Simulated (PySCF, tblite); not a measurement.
# C₅H₁₁BF₂Si: geometry, infrared bands and NMR shifts

Aim: predict the infrared bands and NMR shifts of C₅H₁₁BF₂Si (`CB(C)[C@@H]([SiH3])/C(F)=C/F`).

The runs use tblite 0.8.0 and PySCF 2.14.0, with density-fitted response routines of our own; the level of theory stands in each step. All values are computed, except where a source is named. Atoms count from 0, in the outputs and in this text.

## (1) The molecule as given

20 atoms, charge 0, multiplicity 1; geometry from: force field or distance geometry start.

Bonds of the start (Å): C0–B1 1.58, B1–C2 1.59, B1–C3 1.58, C3–Si4 1.86, C3–C5 1.48, C5–F6 1.37, C5–C7 1.36, C7–F8 1.37, C0–H9 1.13, C0–H10 1.09, C0–H11 1.11, C2–H12 1.13, C2–H13 1.11, C2–H14 1.11, C3–H15 1.13, Si4–H16 1.46, Si4–H17 1.48, Si4–H18 1.48, C7–H19 1.09.

## (2) Relaxing the molecule with GFN2-xTB

Job settings and geometry (Å):

```
{"job": {"kind": "relax", "xc": "GFN2-xTB", "basis": "xTB"}, "charge": 0, "multiplicity": 1}
C     -1.689400    -1.195000    -0.654700
B     -0.967500     0.160300    -0.281000
C     -1.883400     1.409100     0.087400
C      0.533500     0.224100     0.210900
Si     0.892900    -0.814100     1.717000
C      1.516700    -0.129100    -0.836800
F      1.496000    -1.358600    -1.443400
C      2.449600     0.794700    -1.180800
F      3.381300     0.523900    -2.147200
H     -2.728500    -0.924200    -1.020300
H     -1.199800    -1.748900    -1.449100
H     -1.882500    -1.792900     0.264200
H     -2.952600     1.097000    -0.082200
H     -1.737200     1.645800     1.163700
H     -1.610100     2.251300    -0.583900
H      0.747000     1.289400     0.509800
H     -0.317700    -1.236400     2.422600
H      1.711600     0.008900     2.628000
H      1.751500    -1.967100     1.382400
H      2.483500     1.772300    -0.709900
```

Started as:

```bash
$ OMP_NUM_THREADS=1 python probes_run.py task.json out
```

One launch serves the whole session: the jobs run in the order shown.

Output:

```text
step      E/eV     max force
  0    -780.46611    1.889
  1    -780.69303    1.293
  2    -780.79303    0.741
  3    -780.83934    0.526
  4    -780.86871    0.386
  5    -780.88656    0.297
  6    -780.89982    0.268
  7    -780.91102    0.285
  8    -780.92056    0.273
  9    -780.92765    0.205
 10    -780.93405    0.255
 11    -780.94035    0.259
 12    -780.94605    0.209
 13    -780.95074    0.192
 14    -780.95488    0.181
 15    -780.95917    0.223
 16    -780.96337    0.190
 17    -780.96673    0.121
 18    -780.96959    0.116
 19    -780.97253    0.126
 20    -780.97517    0.158
 21    -780.97713    0.139
 22    -780.97862    0.095
 23    -780.98009    0.091
 24    -780.98184    0.128
 25    -780.98373    0.149
 26    -780.98547    0.118
 27    -780.98711    0.098
 28    -780.98881    0.110
 29    -780.99032    0.094
 30    -780.99145    0.074
 31    -780.99235    0.061
 32    -780.99329    0.097
 33    -780.99438    0.090
 34    -780.99552    0.084
 35    -780.99673    0.101
 36    -780.99818    0.097
 37    -780.99980    0.115
 38    -781.00110    0.078
 39    -781.00196    0.064
 40    -781.00274    0.071
 41    -781.00380    0.113
 42    -781.00539    0.128
 43    -781.00721    0.100
 44    -781.00889    0.098
 45    -781.01042    0.094
 46    -781.01218    0.149
 47    -781.01458    0.158
 48    -781.01727    0.125
 49    -781.01972    0.123
 50    -781.02213    0.108
 51    -781.02447    0.144
 52    -781.02606    0.200
 53    -781.02785    0.141
 54    -781.02957    0.118
 55    -781.03277    0.106
 56    -781.03437    0.135
 57    -781.03870    0.150
 58    -781.04226    0.139
 59    -781.04482    0.164
 60    -781.04818    0.160
 61    -781.05060    0.092
 62    -781.05312    0.110
 63    -781.05471    0.107
 64    -781.05819    0.108
 65    -781.06066    0.102
 66    -781.06239    0.108
 67    -781.06317    0.096
 68    -781.06419    0.090
 69    -781.06533    0.077
 70    -781.06694    0.072
 71    -781.06754    0.059
 72    -781.06832    0.055
 73    -781.06863    0.040
 74    -781.06894    0.037
 75    -781.06932    0.049
 76    -781.06979    0.049
 77    -781.07022    0.054
 78    -781.07056    0.043
 79    -781.07091    0.043
 80    -781.07133    0.052
 81    -781.07178    0.062
 82    -781.07217    0.050
 83    -781.07252    0.045
 84    -781.07291    0.053
 85    -781.07346    0.049
 86    -781.07404    0.063
 87    -781.07448    0.074
 88    -781.07484    0.037
 89    -781.07514    0.031
 90    -781.07547    0.050
 91    -781.07588    0.054
 92    -781.07635    0.050
 93    -781.07683    0.045
 94    -781.07731    0.051
 95    -781.07773    0.051
 96    -781.07799    0.037
 97    -781.07812    0.023
 98    -781.07819    0.018
 99    -781.07823    0.018
100    -781.07828    0.023
101    -781.07833    0.021
102    -781.07838    0.017
103    -781.07845    0.021
104    -781.07853    0.024
105    -781.07862    0.021
106    -781.07871    0.024
107    -781.07879    0.021
108    -781.07885    0.019
109    -781.07890    0.018
110    -781.07898    0.021
111    -781.07911    0.030
112    -781.07931    0.039
113    -781.07954    0.032
114    -781.07978    0.034
115    -781.08000    0.047
116    -781.08020    0.051
117    -781.08043    0.045
118    -781.08070    0.033
119    -781.08099    0.030
120    -781.08128    0.043
121    -781.08153    0.039
122    -781.08172    0.027
123    -781.08183    0.023
124    -781.08192    0.026
125    -781.08201    0.027
126    -781.08210    0.020
127    -781.08219    0.020
128    -781.08228    0.019
129    -781.08236    0.019
130    -781.08245    0.020
131    -781.08254    0.023
132    -781.08261    0.021
133    -781.08267    0.016
134    -781.08275    0.018
135    -781.08285    0.023
136    -781.08298    0.025
137    -781.08310    0.021
138    -781.08320    0.021
139    -781.08327    0.017
140    -781.08334    0.015
141    -781.08340    0.013
142    -781.08346    0.015
143    -781.08353    0.015
144    -781.08362    0.018
145    -781.08370    0.017
146    -781.08376    0.015
147    -781.08382    0.015
148    -781.08390    0.015
149    -781.08398    0.021
150    -781.08405    0.023
151    -781.08411    0.022
152    -781.08419    0.021
153    -781.08430    0.025
154    -781.08443    0.035
155    -781.08457    0.045
156    -781.08470    0.049
157    -781.08485    0.055
158    -781.08503    0.049
159    -781.08531    0.049
160    -781.08572    0.058
161    -781.08599    0.053
162    -781.08640    0.052
163    -781.08652    0.103
164    -781.08717    0.045
165    -781.08770    0.037
166    -781.08853    0.067
167    -781.08902    0.064
168    -781.08974    0.065
169    -781.09009    0.036
170    -781.09032    0.043
171    -781.09046    0.034
172    -781.09057    0.030
173    -781.09064    0.036
174    -781.09075    0.024
175    -781.09085    0.027
176    -781.09099    0.023
177    -781.09113    0.023
178    -781.09126    0.024
179    -781.09134    0.039
180    -781.09143    0.022
181    -781.09150    0.018
182    -781.09157    0.017
183    -781.09167    0.018
184    -781.09176    0.019
185    -781.09185    0.018
186    -781.09191    0.016
187    -781.09196    0.022
188    -781.09201    0.014
189    -781.09206    0.012
190    -781.09210    0.010
191    -781.09213    0.011
192    -781.09218    0.013
193    -781.09223    0.016
194    -781.09228    0.014
195    -781.09232    0.011
196    -781.09234    0.008
```

Along the way: (not every step is listed)

| step | energy from step 0 (eV) | largest force (eV/Å) |
| --- | --- | --- |
| 0 | 0.0000 | 1.8893 |
| 1 | -0.2269 | 1.2931 |
| 2 | -0.3269 | 0.7409 |
| 3 | -0.3732 | 0.5259 |
| 4 | -0.4026 | 0.3855 |
| 5 | -0.4205 | 0.2967 |
| 6 | -0.4337 | 0.2681 |
| 7 | -0.4449 | 0.2847 |
| 8 | -0.4545 | 0.2725 |
| 26 | -0.5194 | 0.1176 |
| 44 | -0.5428 | 0.0982 |
| 62 | -0.5870 | 0.1101 |
| 80 | -0.6052 | 0.0521 |
| 98 | -0.6121 | 0.0185 |
| 116 | -0.6141 | 0.0514 |
| 134 | -0.6166 | 0.0183 |
| 152 | -0.6181 | 0.0205 |
| 170 | -0.6242 | 0.0425 |
| 188 | -0.6259 | 0.0136 |
| 191 | -0.6260 | 0.0112 |
| 192 | -0.6261 | 0.0127 |
| 193 | -0.6261 | 0.0156 |
| 194 | -0.6262 | 0.0144 |
| 195 | -0.6262 | 0.0108 |
| 196 | -0.6262 | 0.0081 |

Close pairs (by a distance rule), those that changed most:

| bond | before (Å) | after (Å) | change (Å) |
| --- | --- | --- | --- |
| C3–Si4 | 1.864 | 1.936 | +0.072 |
| C0–H9 | 1.134 | 1.087 | -0.047 |
| C2–H12 | 1.127 | 1.089 | -0.038 |
| C3–H15 | 1.127 | 1.092 | -0.035 |
| C5–C7 | 1.357 | 1.326 | -0.031 |
| C2–H13 | 1.112 | 1.088 | -0.024 |
| C0–H11 | 1.113 | 1.090 | -0.024 |
| C2–H14 | 1.111 | 1.090 | -0.021 |

The next job starts from the end point, and lists it.

## (3) Harmonic vibrations with GFN2-xTB

Job settings and geometry (Å):

```
{"job": {"kind": "ir", "xc": "GFN2-xTB", "basis": "xTB"}, "charge": 0, "multiplicity": 1}
C     -1.372774    -0.912063    -1.226066
B     -0.963823     0.178173    -0.167580
C     -2.051820     1.116224     0.479484
C      0.537873     0.344295     0.279787
Si     0.741318    -0.583613     1.966425
C      1.552061    -0.191332    -0.654284
F      1.558761    -1.540844    -0.773650
C      2.421804     0.528003    -1.350692
F      3.325729    -0.015176    -2.191694
H     -2.439261    -0.948999    -1.435308
H     -0.858679    -0.750064    -2.174021
H     -1.066368    -1.905461    -0.899624
H     -2.894441     0.542300     0.861951
H     -1.679940     1.743041     1.286857
H     -2.468692     1.778995    -0.279123
H      0.775417     1.392320     0.471865
H     -0.136530     0.059618     2.944076
H      2.144463    -0.435413     2.360168
H      0.389681    -1.992269     1.809653
H      2.480074     1.602945    -1.311261
```

Output:

```text
mode    cm-1     km/mol
  1      38.0      0.81
  2      44.6      0.14
  3      70.9      0.85
  4      97.6      0.99
  5      99.2      3.33
  6     120.3      1.88
  7     132.3      0.75
  8     134.7      1.84
  9     221.0      3.05
 10     258.6      2.05
 11     271.2      0.45
 12     306.9      1.69
 13     367.9      1.00
 14     399.0      3.01
 15     509.8     26.01
 16     533.8     22.20
 17     552.3     21.04
 18     675.1     27.74
 19     693.0     12.05
 20     724.6      2.32
 21     742.4     12.82
 22     755.8     54.65
 23     763.7    167.68
 24     774.0    154.52
 25     784.6    396.45
 26     863.6      4.46
 27     871.6     75.80
 28     873.5    118.29
 29     903.6     55.56
 30    1022.0    147.20
 31    1079.7    225.72
 32    1123.6     95.92
 33    1168.1     84.56
 34    1181.9    102.63
 35    1243.0    224.62
 36    1274.8     87.68
 37    1386.4     52.87
 38    1392.2     20.08
 39    1486.7      1.80
 40    1488.4      0.35
 41    1491.5      3.02
 42    1496.9      0.77
 43    1722.8     28.55
 44    2262.0    289.67
 45    2278.2    293.96
 46    2302.7    239.59
 47    2962.3     30.26
 48    2996.8     10.48
 49    3002.1     30.76
 50    3017.1     15.82
 51    3021.3     26.97
 52    3031.9     32.31
 53    3037.3     45.69
 54    3111.6     19.47
```

The strongest bands and the atoms that carry them (share of the mass-weighted mode):

| cm⁻¹ | km/mol | atoms |
| --- | --- | --- |
| 764 | 167.7 | H16 37 %, H17 36 %, H18 16 % |
| 774 | 154.5 | H18 58 %, H17 20 %, H16 17 % |
| 785 | 396.4 | H17 35 %, H16 33 %, H18 21 % |
| 1080 | 225.7 | C7 41 %, F8 30 % |
| 1243 | 224.6 | C5 39 %, C3 25 %, H19 18 % |
| 2262 | 289.7 | H17 97 % |
| 2278 | 294.0 | H16 97 % |
| 2303 | 239.6 | H18 97 % |

## (4) Shielding tensors: PBE0/pcSseg-1

The job, as its differences from that of step 3:

```diff
@@ -1,2 +1,2 @@
-{"job": {"kind": "ir", "xc": "GFN2-xTB", "basis": "xTB"}, "charge": 0, "multiplicity": 1}
+{"job": {"kind": "nmr", "xc": "PBE0", "basis": "pcSseg-1"}, "charge": 0, "multiplicity": 1}
 C     -1.372774    -0.912063    -1.226066
```

With the program's defaults for keys left out, this is: GIAO PBE0/pcSseg-1 NMR shielding, non-relativistic, gas phase.

Output:

```text
coarse grid: 17136 points
cycle   1  E = -710.3537696171  dE =  8.702e-01  |g| = 6.991e-01  |ddm| = 3.924e+00
cycle   2  E = -710.3032662309  dE =  5.050e-02  |g| = 9.059e-01  |ddm| = 1.252e+00
cycle   3  E = -710.4501513527  dE = -1.469e-01  |g| = 1.165e-01  |ddm| = 7.637e-01
cycle   4  E = -710.4523261761  dE = -2.175e-03  |g| = 3.814e-02  |ddm| = 1.053e-01
cycle   5  E = -710.4526382261  dE = -3.120e-04  |g| = 7.196e-03  |ddm| = 4.065e-02
cycle   6  E = -710.4526479368  dE = -9.711e-06  |g| = 3.623e-03  |ddm| = 1.067e-02
cycle   7  E = -710.4526510713  dE = -3.134e-06  |g| = 8.884e-04  |ddm| = 3.863e-03
final grid: 161480 points
cycle   8  E = -710.5145728975  dE = -5.515e-05  |g| = 9.124e-03  |ddm| = 3.560e-02
cycle   9  E = -710.5145628882  dE =  1.001e-05  |g| = 1.185e-02  |ddm| = 1.710e-02
cycle  10  E = -710.5145921896  dE = -2.930e-05  |g| = 1.511e-03  |ddm| = 9.817e-03
cycle  11  E = -710.5145925558  dE = -3.662e-07  |g| = 2.424e-04  |ddm| = 1.357e-03
cycle  12  E = -710.5145925652  dE = -9.401e-09  |g| = 9.626e-05  |ddm| = 2.459e-04
cycle  13  E = -710.5145925673  dE = -2.039e-09  |g| = 3.236e-05  |ddm| = 1.184e-04
cycle  14  E = -710.5145925675  dE = -2.331e-10  |g| = 9.786e-06  |ddm| = 3.763e-05
converged SCF energy = -710.5145925675

GIAO shielding tensors (ppm)
atom      isotropic    diamagn.    paramagn.     s11        s22        s33       span
  0 C      174.961     253.222     -78.261    156.837    182.437    185.609     28.772
  1 B       15.457     188.577    -173.120    -44.037    -28.843    119.250    163.287
  2 C      170.633     253.357     -82.725    152.219    173.223    186.457     34.238
  3 C      150.137     257.358    -107.221    131.668    149.642    169.102     37.435
  4 Si     417.239     880.500    -463.261    390.260    401.937    459.522     69.262
  5 C       26.108     252.590    -226.482    -49.755     50.076     78.003    127.758
  6 F      306.338     476.583    -170.246    233.395    260.693    424.926    191.531
  7 C       48.399     252.677    -204.278    -23.568     83.380     85.385    108.953
  8 F      347.376     466.204    -118.828    285.498    315.886    440.744    155.246
  9 H       30.738      30.619       0.120     26.589     29.447     36.179      9.589
 10 H       30.694      31.119      -0.425     25.534     30.807     35.740     10.206
 11 H       30.392      31.656      -1.264     25.757     30.770     34.648      8.891
 12 H       30.721      30.380       0.340     27.348     28.927     35.886      8.538
 13 H       30.864      32.592      -1.727     26.874     30.824     34.896      8.022
 14 H       30.766      30.102       0.665     27.188     28.644     36.467      9.279
 15 H       29.400      35.270      -5.869     25.544     30.163     32.494      6.949
 16 H       27.725      30.041      -2.316     23.839     26.727     32.609      8.770
 17 H       27.595      28.969      -1.373     24.427     25.454     32.906      8.479
 18 H       27.664      29.754      -2.090     24.151     26.807     32.035      7.885
 19 H       25.387      31.715      -6.327     22.295     24.044     29.823      7.528
```

It took 60 s on 1 thread of Arm Neoverse V1, shared host; peak memory 1 GiB.

Shifts follow as δ = σ(reference) − σ, with reference shieldings (ppm) from runs at the same level and on the same kind of geometry: 1H TMS 31.72, 13C TMS 186.9, 29Si TMS 349.2, 19F CFCl3 170.9, 11B BF3·OEt2 100.1. The references are single molecules in the gas phase. Atoms listed in one row are averaged.

| atoms | environment | σ (ppm) | δ (ppm) | δ scaled to CDCl3 |
| --- | --- | --- | --- | --- |
| C5 | fully substituted alkene carbon | 26.1 | 160.8 | 155.0 |
| C7 | alkene CH | 48.4 | 138.5 | 133.3 |
| C3 | allylic sp3 CH bonded to B and Si | 150.1 | 36.8 | 34.0 |
| C0, C2 | methyl carbon bonded to B | 172.8 | 14.1 | 11.9 |
| H19 | hydrogen on an alkene CH | 25.39 | 6.33 | 6.07 |
| H16, H17, H18 | hydrogen on a silicon bonded to C | 27.66 | 4.06 | – |
| H15 | hydrogen on an allylic sp3 CH bonded to B and Si | 29.40 | 2.32 | 2.29 |
| H9, H10, H11, H12, H13, H14 | hydrogen on a methyl carbon bonded to B | 30.70 | 1.02 | 1.07 |
| B1 | boron bonded to 3 C | 15.5 | 84.6 | – |
| Si4 | silicon bonded to C, 3 H | 417.2 | -68.1 | – |
| F6 | vinylic fluorine | 306.3 | -135.4 | – |
| F8 | vinylic fluorine | 347.4 | -176.4 | – |

The scaled column applies a straight-line fit of computed shieldings to shifts measured in CDCl3, and one for carbons that bear F (root-mean-square error 0.16 ppm for H, 1.9 ppm for C).

The run also stored atomic charges by several schemes (e):

| atoms | Mulliken | IAO | Hirshfeld | ESP fit |
| --- | --- | --- | --- | --- |
| C0, C2 | -0.50 | -0.58 | -0.20 | -0.75 |
| B1 | 0.48 | 0.33 | 0.20 | 0.80 |
| C3 | -0.74 | -0.51 | -0.18 | -0.76 |
| Si4 | 0.50 | 0.62 | 0.32 | 0.40 |
| C5 | 0.23 | 0.25 | 0.07 | 0.27 |
| F6 | -0.28 | -0.27 | -0.06 | -0.14 |
| C7 | 0.20 | 0.06 | 0.00 | -0.12 |
| F8 | -0.28 | -0.27 | -0.10 | -0.14 |

Mayer bond orders: C0–B1 1.09, B1–C2 1.08, B1–C3 0.92, C3–Si4 0.82, C3–C5 1.00, C5–F6 0.92, C5–C7 1.80, C7–F8 0.94.

Orbitals, density, ELF and potential are computed afterwards from the orbital file.

Frontier orbitals at PBE0/pcSseg-1, with the share of their density that lies nearest to each atom:

| orbital | energy (eV) | lies on |
| --- | --- | --- |
| HOMO | -6.82 | C7 32 %; C5 24 %; F8 12 % |
| LUMO | -0.86 | B1 50 % |

ELF in a plane through or near 5 of the atoms.

Values, 10 rows by 14 columns:
```
0.00 0.00 0.00 0.00 0.00 0.00 0.00 0.00 0.00 0.00 0.00 0.00 0.00 0.00
0.00 0.00 0.00 0.00 0.05 0.33 0.04 0.10 0.31 0.01 0.00 0.00 0.00 0.00
0.00 0.00 0.00 0.00 0.99 1.00 0.63 0.93 1.00 0.59 0.00 0.00 0.00 0.00
0.00 0.00 0.00 0.00 0.42 0.92 0.75 0.23 0.62 0.02 0.00 0.00 0.00 0.00
0.00 0.00 0.00 0.02 0.04 0.06 0.58 0.49 0.04 0.06 0.61 0.15 0.00 0.00
0.00 0.00 0.01 0.01 0.23 0.74 0.08 0.28 0.45 0.08 0.41 0.18 0.00 0.00
0.00 0.00 0.21 0.40 0.06 0.19 0.01 0.49 0.24 0.80 0.09 0.00 0.00 0.00
0.00 0.00 0.01 0.05 0.00 0.00 0.76 1.00 0.56 0.99 0.81 0.00 0.00 0.00
0.00 0.00 0.00 0.00 0.00 0.00 0.02 0.33 0.03 0.02 0.00 0.00 0.00 0.00
0.00 0.00 0.00 0.00 0.00 0.00 0.00 0.00 0.00 0.00 0.00 0.00 0.00 0.00
```
The map spans 12.6 Å across and 10.9 Å up, centred on the molecule. Atoms in the plane (x, y in Å): C0 (1.0, -1.6), Si4 (-0.3, 2.0), H9 (2.0, -2.0), H10 (0.3, -2.4), H17 (-1.6, 2.7).

On the surface of density 0.002 e/bohr³ the electrostatic potential runs from -1.01 V near F8 to 1.32 V near H19.

## (5) Results

| quantity | value |
| --- | --- |
| strongest single infrared mode (GFN2-xTB) | 785 cm⁻¹, 396 km/mol |
| zero-point energy (GFN2-xTB) | 90.3 kcal/mol |
| 13C shifts against TMS (PBE0/pcSseg-1, means over atoms taken as alike) | 160.8, 138.5, 36.8, 14.1 ppm |
| 1H shifts against TMS (PBE0/pcSseg-1, means over atoms taken as alike) | 6.33, 4.06, 2.32, 1.02 ppm |
| 11B shifts against BF3·OEt2 (PBE0/pcSseg-1) | 84.6 ppm |
| 29Si shifts against TMS (PBE0/pcSseg-1) | -68.1 ppm |
| 19F shifts against CFCl3 (PBE0/pcSseg-1) | -135.4, -176.4 ppm |
| surface potential, least and greatest | -1.01 V and 1.32 V |

What this shows: Over 196 steps the energy fell by 0.626 eV; of the bonded pairs, C3–Si4 changed most, 1.864 to 1.936 Å. No mode is imaginary among the 54: a minimum at this level. The strongest single mode, at 785 cm⁻¹, is carried by H17, H16, H18. Unscaled tight-binding wavenumbers are off by several per cent, some by more. Its intensities can rank the bands wrongly. H19 (hydrogen on an alkene CH) lies farthest downfield among hydrogen, at 6.33 ppm; attached to an sp2 carbon and in the plane of the double bond. At PBE0/pcSseg-1: The largest span, 192 ppm, is at F6, where the paramagnetic term is -170 ppm. At PBE0/pcSseg-1, counted by nearest atom on the grid, the HOMO lies on C7 32 %; C5 24 %, the LUMO on B1 50 %.
